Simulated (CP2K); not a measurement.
# GFN0-xTB run of C3H8NSi− (SMILES CN1CC[SiH-]1)

What is the energy change on altering one bond length of C3H8NSi− at GFN0-xTB? The job is set up through an ASE script.

The calculation is run with CP2K 2026.2.

4 further runs of the same task are left out: 3 that didn't finish, 1 set aside as unsound or not needed.

## (1) The molecule

C3H8NSi− has 13 atoms, charge -1, and is taken as a singlet. As SMILES, `CN1CC[SiH-]1`. Geometry: relaxed at GFN2-xTB.

Bond lengths: C1–N2 1.411 Å, N2–C3 1.429 Å, C3–C4 1.518 Å, N2–Si5 1.816 Å, C4–Si5 1.939 Å, C1–H6 1.108 Å, C1–H7 1.094 Å, C1–H8 1.117 Å, C3–H9 1.117 Å, C3–H10 1.114 Å, C4–H11 1.097 Å, C4–H12 1.097 Å, Si5–H13 1.511 Å. Some angles: C1–N2–C3 117.2°, C1–N2–Si5 126.5°, C3–N2–Si5 94.2°, N2–C3–C4 99.6°, C3–C4–Si5 86.7°, N2–Si5–C4 73.6°, N2–C1–H6 111.9°, N2–C1–H7 109.3°, N2–C1–H8 113.5°, N2–C3–H9 111.7°.

## (2) Energy and gradient at GFN0-xTB

molecule.xyz

```xyz
13

C     -1.607570     0.852670     0.141830
N     -0.251930     0.544180    -0.097050
C      0.338680    -0.473160     0.714360
C      1.464110    -0.909620    -0.205650
Si     0.454750    -0.090910    -1.644250
H     -1.750750     1.363800     1.114520
H     -1.971280     1.515140    -0.648550
H     -2.271790    -0.045410     0.161940
H     -0.368870    -1.318090     0.899020
H      0.640520    -0.101030     1.719810
H      1.611390    -1.996560    -0.209970
H      2.418640    -0.448310     0.076830
H      1.294100     1.107280    -2.022830
```

calc.py

```python
import numpy as np
from ase.io import read
from ase.calculators.cp2k import CP2K

atoms = read("molecule.xyz")
atoms.set_cell([20.7, 19.5, 19.7])
atoms.center()
inp = """
&FORCE_EVAL
 METHOD Quickstep
 &DFT
  CHARGE -1
  &QS
   METHOD XTB
   EPS_DEFAULT 1.0E-10
   &XTB
    GFN_TYPE 0
    CHECK_ATOMIC_CHARGES F
   &END XTB
  &END QS
  &POISSON
   PERIODIC NONE
   POISSON_SOLVER ANALYTIC
  &END POISSON
  &SCF
   SCF_GUESS ATOMIC
   EPS_SCF 1.0E-06
   MAX_SCF 150
   ADDED_MOS 8
   &DIAGONALIZATION
    ALGORITHM STANDARD
   &END DIAGONALIZATION
   &MIXING
    METHOD DIRECT_P_MIXING
    ALPHA 0.4
   &END MIXING
  &END SCF
  ! extra output
  &PRINT
   &MOMENTS
    PERIODIC F
    REFERENCE COM
    MAX_MOMENT 1
   &END MOMENTS
   &MO ON
    ENERGIES T
    OCCUPATION_NUMBERS T
    NDIGITS 6
    &EACH
     QS_SCF 0
    &END EACH
    ADD_LAST NUMERIC
   &END MO
   &HIRSHFELD OFF
   &END HIRSHFELD
  &END PRINT
 &END DFT
 ! structure
 &SUBSYS
 &END SUBSYS
&END FORCE_EVAL
"""
calculator = CP2K(command="cp2k.psmp -s", label="job", inp=inp, basis_set=None, basis_set_file=None, potential_file=None, pseudo_potential=None, xc=None, cutoff=None, max_scf=None, charge=None, uks=False,
            force_eval_method=None, print_level="LOW", poisson_solver=None, stress_tensor=False)
atoms.calc = calculator
print("E / eV:", round(atoms.get_potential_energy(), 6))
forces = atoms.get_forces()
print(np.array2string(forces, precision=5, suppress_small=True))
print("largest force / (eV/A): %.4f" % np.linalg.norm(forces, axis=1).max())
```

Started as:

```console
$ OMP_NUM_THREADS=1 python calc.py
```

Output:

```text
E / eV: -459.876125
[[-1.5785   0.07037  0.59837]
 [ 0.4283   0.65812 -0.75651]
 [-0.15197 -0.92484  1.37101]
 [ 0.29713 -0.38597  0.00479]
 [ 0.9315   0.60236 -0.27989]
 [ 0.04165 -0.0571  -0.20884]
 [-0.14009  0.06354 -0.00228]
 [ 0.2467   0.32549 -0.05314]
 [ 0.49138  0.4826  -0.07544]
 [-0.02828 -0.25856 -0.62864]
 [-0.02857  0.0996  -0.05122]
 [-0.04705  0.05732 -0.15216]
 [-0.4622  -0.73294  0.23395]]
largest force / (eV/A): 1.6896
```

job.out:

```text
CP2K| version string:                                       CP2K version 2026.2
 CP2K| Input file name                                                   job.inp

[... 22 lines left out ...]
 *** WARNING in qs_kind_types.F:2330 :: Information provided in the input ***
[... 44 lines left out ...]
  Repulsive potential energy:                                   0.16103032304704
[... 2 lines left out ...]
  Dispersion energy:                                           -0.00544331236019
[... 4 lines left out ...]
 TB_DIPOLE| Ref. Point [Bohr]      19.66518832      18.85294222      18.05321233
[... 2 lines left out ...]
 TB_DIPOLE| Derivative [a.u.]       0.00000000       0.00000000       0.00000000
[... 42 lines left out ...]
 -------------------------------------------------------------------------------
```

It took 0.72 s on 1 thread of Arm Neoverse V2, shared host.

## (3) The distorted shape

molecule.xyz

```xyz
13

C     -1.673981     0.762877     0.143841
N     -0.318341     0.454387    -0.095039
C      0.272269    -0.562953     0.716371
C      1.397699    -0.999413    -0.203639
Si     0.388339    -0.180703    -1.642239
H     -1.817161     1.274007     1.116531
H     -2.037691     1.425347    -0.646539
H     -2.271790    -0.045410     0.161940
H     -0.435281    -1.407883     0.901031
H      0.574109    -0.190823     1.721821
H      1.544979    -2.086353    -0.207959
H      2.352229    -0.538103     0.078841
H      1.227689     1.017487    -2.020819
```

run.py

```python
import numpy as np
from ase.io import read
from ase.calculators.cp2k import CP2K

atoms = read("molecule.xyz")
atoms.set_cell([20.6, 19.5, 19.7])
atoms.center()
inp = """
&FORCE_EVAL
  METHOD QUICKSTEP
  &DFT
    CHARGE -1
    &QS
      METHOD XTB
      EPS_DEFAULT 1.0E-10
      &XTB
        GFN_TYPE 0
        CHECK_ATOMIC_CHARGES F
      &END XTB
    &END QS
    &POISSON
      PERIODIC NONE
      POISSON_SOLVER ANALYTIC
    &END POISSON
    &SCF
      SCF_GUESS ATOMIC
      EPS_SCF 1.0E-06
      MAX_SCF 150
      ADDED_MOS 8
      &DIAGONALIZATION
        ALGORITHM STANDARD
      &END DIAGONALIZATION
      &MIXING
        METHOD DIRECT_P_MIXING
        ALPHA 0.4
      &END MIXING
    &END SCF
    &PRINT
      &MOMENTS
        PERIODIC F
        REFERENCE COM
        MAX_MOMENT 1
      &END MOMENTS
      &MO ON
        ENERGIES T
        OCCUPATION_NUMBERS T
        NDIGITS 6
        &EACH
          QS_SCF 0
        &END EACH
        ADD_LAST NUMERIC
      &END MO
      &HIRSHFELD OFF
      &END HIRSHFELD
    &END PRINT
  &END DFT
  &SUBSYS
  &END SUBSYS
&END FORCE_EVAL
"""
calculator = CP2K(command="cp2k.psmp -s", label="qs", inp=inp, basis_set=None, basis_set_file=None, potential_file=None, pseudo_potential=None, xc=None, cutoff=None, max_scf=None, charge=None, uks=False,
            force_eval_method=None, print_level="LOW", poisson_solver=None, stress_tensor=False)
atoms.calc = calculator
e = atoms.get_potential_energy()
f = atoms.get_forces()
print(f"energy = {e:.6f} eV")
print("forces (eV/angstrom):")
for s, v in zip(atoms.get_chemical_symbols(), f):
    print(f"{s:2s} {v[0]:10.5f} {v[1]:10.5f} {v[2]:10.5f}")
```

Started as:

```console
$ OMP_NUM_THREADS=1 python run.py
```

Output:

```text
energy = -459.694980 eV
forces (eV/angstrom):
C     0.76853    3.41951    0.55615
N     0.73597    0.72691   -0.83026
C    -0.17594   -0.94529    1.37391
C     0.29713   -0.38839    0.00384
Si    0.92114    0.60836   -0.26365
H     0.10178    0.11320   -0.15600
H    -0.09204    0.22002   -0.03276
H    -2.48994   -3.40344    0.01782
H     0.49612    0.47972   -0.06953
H    -0.02903   -0.25543   -0.62701
H    -0.02848    0.09730   -0.05122
H    -0.04651    0.05789   -0.15150
H    -0.45872   -0.73035    0.23021
```

qs.out:

```text
CP2K| version string:                                       CP2K version 2026.2
 CP2K| Input file name                                                    qs.inp

[... 22 lines left out ...]
 *** WARNING in qs_kind_types.F:2330 :: Information provided in the input ***
[... 44 lines left out ...]
  Repulsive potential energy:                                   0.18171280984324
[... 2 lines left out ...]
  Dispersion energy:                                           -0.00543215108745
[... 4 lines left out ...]
 TB_DIPOLE| Ref. Point [Bohr]      19.50942038      18.85492662      18.05316789
[... 2 lines left out ...]
 TB_DIPOLE| Derivative [a.u.]       0.00000000       0.00000000       0.00000000
[... 42 lines left out ...]
 -------------------------------------------------------------------------------
```

It took 0.72 s on 1 thread of Arm Neoverse V2, shared host.

## (4) Summary of results

At GFN0-xTB:

```
                                                         quantity          value
                                        first shape: total energy   -16.90014 Eh
                                         first shape: HOMO energy       -9.21 eV
                                         first shape: LUMO energy       -6.85 eV
                                       first shape: HOMO–LUMO gap        2.37 eV
                                   first shape: dispersion energy  -14.29 kJ/mol
                                    distorted shape: total energy   -16.89348 Eh
                                     distorted shape: HOMO energy       -9.21 eV
                                     distorted shape: LUMO energy       -6.85 eV
                                   distorted shape: HOMO–LUMO gap        2.36 eV
                               distorted shape: dispersion energy  -14.26 kJ/mol
energy change with the C1–H8 bond shortened from 1.117 to 1.006 Å       0.181 eV
```

With the C1–H8 bond shortened from 1.117 to 1.006 Å the energy rises by 0.18 eV (4.2 kcal/mol). The first shape isn't relaxed at this level, so the change isn't measured from a minimum.
